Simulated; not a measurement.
# C2HF3O2 (SMILES O=COC(F)(F)F): a chain of runs

Wanted: a geometry optimisation (singlet C2HF3O2, wB97/LANL2DZ), then a geometry optimisation (singlet C2HF3O2, wB97/LANL2DZ), then a band of images between two shapes (singlet C2HF3O2, wB97/LANL2DZ), then a saddle-point search (singlet C2HF3O2, wB97/LANL2DZ), then the harmonic vibrations (singlet C2HF3O2, wB97/LANL2DZ) of C2HF3O2 and its partners. 

The results are computed with an electronic-structure code.

**1. Starting point**

C2HF3O2 has 8 atoms, charge 0, and is taken as a singlet. As SMILES, `O=COC(F)(F)F`. The coordinates come from a PBE0-D4/def2-TZVP relaxation. The run starts from this shape.

Bond lengths: O1–C2 1.183 Å, C2–O3 1.368 Å, O3–C4 1.376 Å, C4–F5 1.321 Å, C4–F6 1.322 Å, C4–F7 1.322 Å, C2–H8 1.097 Å. Angles: O1–C2–O3 126.1°, C2–O3–C4 119.2°, O3–C4–F5 106.5°, O3–C4–F6 111.8°, O3–C4–F7 111.8°, F5–C4–F6 108.8°, F5–C4–F7 108.8°, F6–C4–F7 109.0°, O1–C2–H8 126.7°, O3–C2–H8 107.2°.

**2. A geometry optimisation at wB97/LANL2DZ (run 1)**

Input file run.yaml:

```yaml
basis:
  gaussian: {orbitals: LANL2DZ.json}
crystal:
  periodic: [false, false, false]
  atoms:
    - {symbol: O, position_ang: [0.883000, -0.997600, 1.311500]}
    - {symbol: C, position_ang: [0.000700, -1.248800, 0.565300]}
    - {symbol: O, position_ang: [-0.538100, -0.398600, -0.361800]}
    - {symbol: C, position_ang: [-0.038000, 0.878300, -0.471200]}
    - {symbol: F, position_ang: [-0.729400, 1.471400, -1.427800]}
    - {symbol: F, position_ang: [-0.188700, 1.561900, 0.650800]}
    - {symbol: F, position_ang: [1.241100, 0.877200, -0.807100]}
    - {symbol: H, position_ang: [-0.538600, -2.200800, 0.484500]}
hamiltonian: {xc: {name: wB97}}
relax: {}
```

The basis set LANL2DZ is read from a file made from the Basis Set Exchange's data (not shown).

Started as:

```
dft run run.yaml --threads 1 --pin off --max-ram 2610MiB --events-out events.jsonl --progress --plain --runs-dir runs
```

What it wrote:

```text
Warning: RAYON_NUM_THREADS=1 ignored (pool sized by the plan → 1); use --threads N
The last accepted step is kept in runs//last_step.txt (removed where the run ends without a failure and the disk answers)
[... 78 lines left out ...]
Total energy: -14331.43214808 eV, -526.6704172484 hartree
[... 8 lines left out ...]
Dipole moment:    -0.291847    -0.521889    -0.041188 e Å
```

Run time: 61 s. Hardware: 1 thread of Arm Neoverse V2, shared host; peak memory 0.19 GiB.

The path in brief:

```
step  energy from the first frame kept (eV)  largest force (eV/Å)
   1                                 0.0000                3.5516
   2                                -0.3497                1.2279
   3                                -0.4029                0.4105
   4                                -0.3963                0.6904
   5                                -0.4072                0.0695
   6                                -0.4073                0.0313
   7                                -0.4074                0.0067
```

After the run. Bond lengths: O1–C2 1.214 Å, C2–O3 1.421 Å, O3–C4 1.389 Å, C4–F5 1.376 Å, C4–F6 1.388 Å, C4–F7 1.388 Å, C2–H8 1.091 Å. Angles: O1–C2–O3 124.5°, C2–O3–C4 121.4°, O3–C4–F5 107.7°, O3–C4–F6 112.3°, O3–C4–F7 112.3°, F5–C4–F6 108.3°, F5–C4–F7 108.3°, F6–C4–F7 108.0°, O1–C2–H8 128.6°, O3–C2–H8 106.9°.

**3. Rotamer: a geometry optimisation at wB97/LANL2DZ (run 2)**

Input file run.yaml:

```yaml
crystal:
  periodic: [false, false, false]
  atoms:
    - symbol: O
      position_ang: [-0.332854, -2.365895, 0.763315]
    - symbol: C
      position_ang: [0.000700, -1.248800, 0.565300]
    - symbol: O
      position_ang: [-0.538100, -0.398600, -0.361800]
    - symbol: C
      position_ang: [-0.038000, 0.878300, -0.471200]
    - symbol: F
      position_ang: [-0.729400, 1.471400, -1.427800]
    - symbol: F
      position_ang: [-0.188700, 1.561900, 0.650800]
    - symbol: F
      position_ang: [1.241100, 0.877200, -0.807100]
    - symbol: H
      position_ang: [0.795440, -0.699872, 1.085630]
basis:
  gaussian:
    orbitals: LANL2DZ.json
hamiltonian:
  xc: {name: wB97}
relax: {}
```

The basis set LANL2DZ is read from a file made from the Basis Set Exchange's data (not shown).

Started as:

```
dft run run.yaml --threads 1 --pin off --max-ram 2610MiB --events-out events.jsonl --progress --plain --runs-dir runs
```

What it wrote:

```text
Warning: RAYON_NUM_THREADS=1 ignored (pool sized by the plan → 1); use --threads N
The last accepted step is kept in runs//last_step.txt (removed where the run ends without a failure and the disk answers)
[... 85 lines left out ...]
Total energy: -14331.35423895 eV, -526.6675541405 hartree
[... 8 lines left out ...]
Dipole moment:     0.326070     0.129117     0.259271 e Å
```

It took 65 s on 1 thread of Arm Neoverse V2, shared host; peak memory 0.19 GiB.

Steps, from the record of the run:

```
step  energy from the first frame kept (eV)  largest force (eV/Å)
   1                                 0.0000                3.4119
   2                                -0.3904                1.4195
   3                                -0.4777                0.5433
   4                                -0.4827                0.3435
   5                                -0.4832                0.2571
   6                                -0.4788                0.4758
   7                                -0.4850                0.0202
   8                                -0.4851                0.0090
```

After the run. Bond lengths: O1–C2 1.208 Å, C2–O3 1.433 Å, O3–C4 1.377 Å, C4–F5 1.367 Å, C4–F6 1.399 Å, C4–F7 1.399 Å, C2–H8 1.097 Å. Angles: O1–C2–O3 119.4°, C2–O3–C4 118.6°, O3–C4–F5 109.5°, O3–C4–F6 111.8°, O3–C4–F7 111.8°, F5–C4–F6 108.8°, F5–C4–F7 108.8°, F6–C4–F7 106.2°, O1–C2–H8 127.3°, O3–C2–H8 113.2°.

**4. A band of images between two shapes at wB97/LANL2DZ (run 3)**

Input file run.yaml:

```yaml
crystal:
  periodic: [false, false, false]
  atoms:
    - symbol: O
      position_ang: [0.904761, -1.045603, 1.356835]
    - symbol: C
      position_ang: [-0.000900, -1.308812, 0.592159]
    - symbol: O
      position_ang: [-0.539222, -0.402640, -0.360878]
    - symbol: C
      position_ang: [-0.048971, 0.891149, -0.487999]
    - symbol: F
      position_ang: [-0.766221, 1.513775, -1.483351]
    - symbol: F
      position_ang: [-0.197018, 1.626814, 0.680002]
    - symbol: F
      position_ang: [1.293553, 0.912336, -0.841037]
    - symbol: H
      position_ang: [-0.553981, -2.244018, 0.488469]
basis:
  gaussian:
    orbitals: LANL2DZ.json
neb:
  images: 5
  max_iterations: 60
  optimiser: fire
  final_atoms:
    - {symbol: O, position_ang: [-0.366565, -2.389569, 0.740614]}
    - {symbol: C, position_ang: [0.041504, -1.259766, 0.610548]}
    - {symbol: O, position_ang: [-0.553378, -0.404877, -0.374215]}
    - {symbol: C, position_ang: [-0.074827, 0.879312, -0.507954]}
    - {symbol: F, position_ang: [-0.770818, 1.524380, -1.492567]}
    - {symbol: F, position_ang: [-0.199178, 1.605803, 0.680891]}
    - {symbol: F, position_ang: [1.285274, 0.894841, -0.834214]}
    - {symbol: H, position_ang: [0.848174, -0.774490, 1.174042]}
hamiltonian:
  xc: {name: wB97}
```

The basis set LANL2DZ is read from a file made from the Basis Set Exchange's data (not shown).

Started as:

```
dft run run.yaml --threads 1 --pin off --max-ram 2610MiB --events-out events.jsonl --progress --plain --runs-dir runs
```

What it wrote:

```text
Warning: RAYON_NUM_THREADS=1 ignored (pool sized by the plan → 1); use --threads N
[... 1379 lines left out ...]
Total energy: -14331.12035723 eV, -526.6589591461 hartree
[... 8 lines left out ...]
Dipole moment:     0.200119    -0.506436    -0.138209 e Å
this run last wrote the band of iteration 35 to runs//neb_band.json
```

Run time: 22 min. Hardware: 1 thread of Arm Neoverse V2, shared host; peak memory 0.19 GiB.

**5. Saddle: a saddle-point search at wB97/LANL2DZ (run 4)**

Input file job.yaml:

```yaml
crystal:
  periodic: [false, false, false]
  atoms:
    - {symbol: O, position_ang: [-0.260197, -1.130624, 1.928424]}
    - {symbol: C, position_ang: [-0.061078, -1.229008, 0.741185]}
    - {symbol: O, position_ang: [-0.666198, -0.315057, -0.208289]}
    - {symbol: C, position_ang: [-0.036066, 0.841137, -0.576151]}
    - {symbol: F, position_ang: [-0.845463, 1.548629, -1.429303]}
    - {symbol: F, position_ang: [0.284272, 1.652455, 0.511328]}
    - {symbol: F, position_ang: [1.175394, 0.580423, -1.237201]}
    - {symbol: H, position_ang: [0.501337, -2.004954, 0.214207]}
basis:
  gaussian: {orbitals: LANL2DZ.json}
total_charge: 0
hamiltonian: {xc: {name: wB97}}
saddle:
  max_steps: 60
```

The basis set LANL2DZ is read from a file made from the Basis Set Exchange's data (not shown).

Started as:

```
dft run job.yaml --threads 1 --pin off --max-ram 2610MiB --events-out events.jsonl --progress --plain --runs-dir runs
```

What it wrote:

```text
Warning: RAYON_NUM_THREADS=1 ignored (pool sized by the plan → 1); use --threads N
[... 900 lines left out ...]
Total energy: -14331.12271684 eV, -526.6590458601 hartree
[... 8 lines left out ...]
Dipole moment:     0.174202    -0.508513    -0.163491 e Å
```

It took 11 min on 1 thread of Arm Neoverse V2, shared host; peak memory 0.18 GiB.

Steps, from the record of the run:

```
step  energy from the first frame kept (eV)  largest force (eV/Å)
   1                                 0.0000                0.0161
   2                                -0.0006                0.0218
   3                                -0.0012                0.0298
   4                                -0.0016                0.0266
   5                                -0.0018                0.0225
   6                                -0.0022                0.0194
   7                                -0.0024                0.0164
```

After the run. Bond lengths: O1–C2 1.208 Å, C2–O3 1.451 Å, O3–C4 1.367 Å, C4–F5 1.373 Å, C4–F6 1.393 Å, C4–F7 1.406 Å, C2–H8 1.094 Å. Angles: O1–C2–O3 121.6°, C2–O3–C4 121.2°, O3–C4–F5 109.3°, O3–C4–F6 113.0°, O3–C4–F7 111.5°, F5–C4–F6 108.5°, F5–C4–F7 108.3°, F6–C4–F7 106.1°, O1–C2–H8 128.1°, O3–C2–H8 110.2°.

**6. Saddle: the harmonic vibrations at wB97/LANL2DZ (run 5)**

Input file job.yaml:

```yaml
crystal:
  periodic: [false, false, false]
  atoms:
    - {symbol: O, position_ang: [-0.176061, -1.165332, 1.932223]}
    - {symbol: C, position_ang: [-0.056427, -1.235512, 0.732409]}
    - {symbol: O, position_ang: [-0.694388, -0.278238, -0.152158]}
    - {symbol: C, position_ang: [-0.042704, 0.851416, -0.560870]}
    - {symbol: F, position_ang: [-0.813625, 1.509343, -1.487317]}
    - {symbol: F, position_ang: [0.235588, 1.728026, 0.485517]}
    - {symbol: F, position_ang: [1.195068, 0.546093, -1.153849]}
    - {symbol: H, position_ang: [0.444551, -2.012795, 0.148243]}
basis:
  gaussian:
    orbitals: LANL2DZ.json
hamiltonian:
  xc: {name: wB97}
phonons:
  temperatures: {t_min: 300, t_max: 1500, t_step: 300}
```

The basis set LANL2DZ is read from a file made from the Basis Set Exchange's data (not shown).

Started as:

```
dft run job.yaml --threads 1 --pin off --max-ram 2610MiB --events-out events.jsonl --progress --plain --runs-dir runs
```

What it wrote:

```text
Warning: RAYON_NUM_THREADS=1 ignored (pool sized by the plan → 1); use --threads N
[... 236 lines left out ...]
the calculation of the forces begins
```

Wall time 2.7 min (1 thread of Arm Neoverse V2, shared host).

Time ran out before the run finished.

**7. Summary of results**

| quantity | value |
| --- | --- |
| run 1, wB97/LANL2DZ: total energy at the end | -526.67042 Eh |
| run 1, wB97/LANL2DZ: dipole moment | 2.88 D |
| rotamer: total energy at the end | -526.66755 Eh |
| rotamer: dipole moment | 2.09 D |
| run 3, wB97/LANL2DZ: total energy | -526.65896 Eh |
| run 3, wB97/LANL2DZ: dipole moment | 2.70 D |
| saddle, run 4: total energy at the end | -526.65905 Eh |
| saddle, run 4: dipole moment | 2.70 D |
| saddle, run 5 | no result (timeout) |

**Reading.** The optimisation (run 1, wB97/LANL2DZ) took 6 steps and changed the energy by -0.407 eV. Mulliken charges (run 1, wB97/LANL2DZ) run from -0.27 on O3 to +0.52 on C4. The optimisation (rotamer) took 7 steps and changed the energy by -0.485 eV. Mulliken charges (rotamer) run from -0.23 on O3 to +0.50 on C4. Mulliken charges (saddle, run 4) run from -0.27 on O3 to +0.51 on C4. 1 of the 5 runs gave no usable result.
